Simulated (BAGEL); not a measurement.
# CH5BFO− (SMILES CO[BH2-]F) at B3LYP/cc-pVDZ (density fitting with qzvpp-jkfit)

Aim: the energy change on altering one bond length of CH5BFO− at B3LYP/cc-pVDZ (density fitting with qzvpp-jkfit), from 2 runs. 

Program for the calculation: BAGEL 1.2.2.

6 further runs of the same task are left out: 5 that didn't finish, 1 set aside as unsound or not needed. Runs told in other sessions of the task aren't counted.

### Step 1. The system as given

CH5BFO−: 9 atoms, total charge -1, spin state singlet. As SMILES, `CO[BH2-]F`. Geometry: relaxed at GFN2-xTB. This is one conformer, not always the lowest.

Bond lengths: C1–O2 1.375 Å, O2–B3 1.492 Å, B3–F4 1.445 Å, C1–H5 1.108 Å, C1–H6 1.102 Å, C1–H7 1.103 Å, B3–H8 1.234 Å, B3–H9 1.212 Å. Some angles: C1–O2–B3 114.4°, O2–B3–F4 109.8°, O2–C1–H5 112.1°, O2–C1–H6 109.0°, O2–C1–H7 112.4°, O2–B3–H8 111.2°, O2–B3–H9 107.1°, F4–B3–H8 106.9°, F4–B3–H9 108.7°, H5–C1–H6 108.1°.

### Step 2. A single-point energy at B3LYP/cc-pVDZ (density fitting with qzvpp-jkfit)

Contents of dft.json:

```json
{ "bagel" : [

{
  "title" : "molecule",
  "basis" : "cc-pvdz.json",
  "df_basis" : "qzvpp-jkfit",
  "angstrom" : true,
  "geometry" : [
    { "atom" : "C", "xyz" : [   -0.702570,    0.883720,   -0.421190 ] },
    { "atom" : "O", "xyz" : [   -0.021970,    0.477570,    0.702640 ] },
    { "atom" : "B", "xyz" : [    0.667880,   -0.838030,    0.563600 ] },
    { "atom" : "F", "xyz" : [    1.697590,   -0.745800,   -0.445380 ] },
    { "atom" : "H", "xyz" : [   -1.503990,    0.172220,   -0.702480 ] },
    { "atom" : "H", "xyz" : [   -1.167310,    1.863550,   -0.225200 ] },
    { "atom" : "H", "xyz" : [   -0.042160,    0.986670,   -1.299070 ] },
    { "atom" : "H", "xyz" : [   -0.116840,   -1.717360,    0.197160 ] },
    { "atom" : "H", "xyz" : [    1.189360,   -1.082540,    1.629940 ] }
  ]
},
{
  "title" : "ks",
  "xc_func" : "b3lyp",
  "charge" : -1
},
{
  "title" : "print",
  "file" : "orbitals.molden",
  "orbitals" : true
}

]}
```

The basis set cc-pVDZ is read from a file made from the Basis Set Exchange's data (not shown).

Command:

```sh
$ BAGEL_NUM_THREADS=1 BAGEL dft.json > dft.out
```

Output:

```text
* using 1 threads per process

  ===============================================================
  ===============================================================

  *** Geometry ***

  { "atom" : "C", "xyz" : [     -1.327665,      1.669989,     -0.795934 ] },
  { "atom" : "O", "xyz" : [     -0.041517,      0.902477,      1.327797 ] },
  { "atom" : "B", "xyz" : [      1.262110,     -1.583647,      1.065050 ] },
  { "atom" : "F", "xyz" : [      3.207980,     -1.409358,     -0.841646 ] },
  { "atom" : "H", "xyz" : [     -2.842129,      0.325449,     -1.327495 ] },
  { "atom" : "H", "xyz" : [     -2.205896,      3.521599,     -0.425566 ] },
  { "atom" : "H", "xyz" : [     -0.079671,      1.864536,     -2.454887 ] },
  { "atom" : "H", "xyz" : [     -0.220796,     -3.245340,      0.372578 ] },
  { "atom" : "H", "xyz" : [      2.247565,     -2.045704,      3.080140 ] },

  Number of auxiliary basis functions:      394

  Since a DF basis is specified, we compute 2- and 3-index integrals:
    o Being stored without compression. Storage requirement is 0.021 GB

  Number of basis functions:       81
  Number of electrons      :       33

    * METHOD: MOLECULE                             0.26

  *** Kohn-Sham DFT ***

    * Removing 16467 points whose weight is below 1.00e-10
    * Grid points: 117687

  === Nuclear Repulsion ===
   120.2039782634

       - DIIS with orbital gradients will be used.

  === KS iteration (b3lyp / cc-pvdz.json) ===
      0       -212.93020955          0.12226705           0.48
      1       -193.35208251          0.15414294           0.48
      2       -208.77947256          0.16378005           0.48
      3       -232.87224178          0.09811638           0.49
      4       -232.24445440          0.10941092           0.49
      5       -240.84711730          0.02111517           0.48
      6       -241.07012471          0.01156376           0.48
      7       -241.12331517          0.00499236           0.48
      8       -241.13519234          0.00129552           0.48
      9       -241.13588434          0.00075790           0.48
     10       -241.13615022          0.00036380           0.47
     11       -241.13622308          0.00003231           0.49
     12       -241.13622369          0.00001321           0.48
     13       -241.13622379          0.00000124           0.47
     14       -241.13622379          0.00000066           0.47
     15       -241.13622379          0.00000006           0.48
     16       -241.13622379          0.00000003           0.47
     17       -241.13622379          0.00000001           0.47
     18       -241.13622379          0.00000000           0.48
    * SCF iteration converged.

    * Permanent dipole moment:
           (    0.583280,    -1.013793,     0.736923) a.u.

    * METHOD: KS                                  10.09

    * METHOD: PRINT                                0.02

  ===============================================================
```

It took 11 s on 1 thread of Arm Neoverse N1, shared host; peak memory 0.43 GiB.

### Step 3. The distorted shape at the same level

Contents of calc.json:

```json
{ "bagel" : [

{
  "title" : "molecule",
  "basis" : "cc-pvdz.json",
  "df_basis" : "qzvpp-jkfit",
  "angstrom" : "true",
  "geometry" : [
    { "atom" : "C", "xyz" : [      -1.119755,       1.079328,      -1.274263 ] },
    { "atom" : "O", "xyz" : [      -0.439155,       0.673178,      -0.150433 ] },
    { "atom" : "B", "xyz" : [       0.250695,      -0.642422,      -0.289473 ] },
    { "atom" : "F", "xyz" : [       1.280405,      -0.550192,      -1.298453 ] },
    { "atom" : "H", "xyz" : [      -1.921175,       0.367828,      -1.555553 ] },
    { "atom" : "H", "xyz" : [      -1.584495,       2.059158,      -1.078273 ] },
    { "atom" : "H", "xyz" : [      -0.459345,       1.182278,      -2.152143 ] },
    { "atom" : "H", "xyz" : [      -0.534025,      -1.521752,      -0.655913 ] },
    { "atom" : "H", "xyz" : [       1.189360,      -1.082540,       1.629940 ] }
  ]
},

{ "title" : "ks", "xc_func" : "b3lyp", "charge" : -1 },

{ "title" : "print", "file" : "orbitals.molden", "orbitals" : "true" }

]}
```

The basis set cc-pVDZ is read from a file made from the Basis Set Exchange's data (not shown).

Command:

```sh
$ BAGEL_NUM_THREADS=1 BAGEL calc.json > calc.out
```

Output:

```text
* using 1 threads per process

  ===============================================================
  ===============================================================

  *** Geometry ***

  { "atom" : "C", "xyz" : [     -2.116030,      2.039634,     -2.408008 ] },
  { "atom" : "O", "xyz" : [     -0.829883,      1.272122,     -0.284277 ] },
  { "atom" : "B", "xyz" : [      0.473745,     -1.214002,     -0.547025 ] },
  { "atom" : "F", "xyz" : [      2.419615,     -1.039712,     -2.453721 ] },
  { "atom" : "H", "xyz" : [     -3.630495,      0.695094,     -2.939569 ] },
  { "atom" : "H", "xyz" : [     -2.994262,      3.891245,     -2.037641 ] },
  { "atom" : "H", "xyz" : [     -0.868036,      2.234182,     -4.066961 ] },
  { "atom" : "H", "xyz" : [     -1.009161,     -2.875695,     -1.239496 ] },
  { "atom" : "H", "xyz" : [      2.247565,     -2.045704,      3.080140 ] },

  Number of auxiliary basis functions:      394

  Since a DF basis is specified, we compute 2- and 3-index integrals:
    o Being stored without compression. Storage requirement is 0.021 GB

  Number of basis functions:       81
  Number of electrons      :       33

    * METHOD: MOLECULE                             0.25

  *** Kohn-Sham DFT ***

    * Removing 15613 points whose weight is below 1.00e-10
    * Grid points: 118541

  === Nuclear Repulsion ===
   117.7683403813

       - DIIS with orbital gradients will be used.

  === KS iteration (b3lyp / cc-pvdz.json) ===
      0       -212.85953943          0.12104700           0.49
      1       -191.10613455          0.14711849           0.48
      2       -208.66450494          0.15916598           0.48
      3       -232.36441217          0.09691838           0.47
      4       -230.17092663          0.11134919           0.48
      5       -240.39428877          0.02965766           0.48
      6       -240.95969848          0.01377933           0.48
      7       -241.02860931          0.00753668           0.48
      8       -241.05715745          0.00230811           0.48
      9       -241.06135071          0.00126877           0.48
     10       -241.06250627          0.00025816           0.48
     11       -241.06253982          0.00008397           0.48
     12       -241.06254428          0.00002142           0.48
     13       -241.06254454          0.00000860           0.48
     14       -241.06254459          0.00000151           0.47
     15       -241.06254459          0.00000100           0.48
     16       -241.06254459          0.00000046           0.48
     17       -241.06254459          0.00000028           0.49
     18       -241.06254459          0.00000010           0.48
     19       -241.06254459          0.00000004           0.47
     20       -241.06254459          0.00000001           0.47
    * SCF iteration converged.

    * Permanent dipole moment:
           (    1.282857,    -1.389814,     2.077925) a.u.

    * METHOD: KS                                  11.03

    * METHOD: PRINT                                0.02

  ===============================================================
```

Run time: 12 s. Hardware: 1 thread of Arm Neoverse N1, shared host; peak memory 0.43 GiB.

### Step 4. What came out

At B3LYP/cc-pVDZ (density fitting with qzvpp-jkfit):

| quantity | value |
| --- | --- |
| first shape: total energy | -241.13622 Eh |
| first shape: HOMO energy | -0.80 eV |
| first shape: LUMO energy | 6.53 eV |
| first shape: HOMO–LUMO gap (to an unbound level, set by the basis) | 7.33 eV |
| distorted shape: total energy | -241.06254 Eh |
| distorted shape: HOMO energy | -0.18 eV |
| distorted shape: LUMO energy | 5.57 eV |
| distorted shape: HOMO–LUMO gap (to an unbound level, set by the basis) | 5.75 eV |
| energy change with the B3–H9 bond stretched from 1.212 to 2.181 Å | 2.005 eV |

What this shows: With the B3–H9 bond stretched from 1.212 to 2.181 Å the energy rises by 2.00 eV (46 kcal/mol). The first shape isn't relaxed at this level, so the change isn't measured from a minimum.
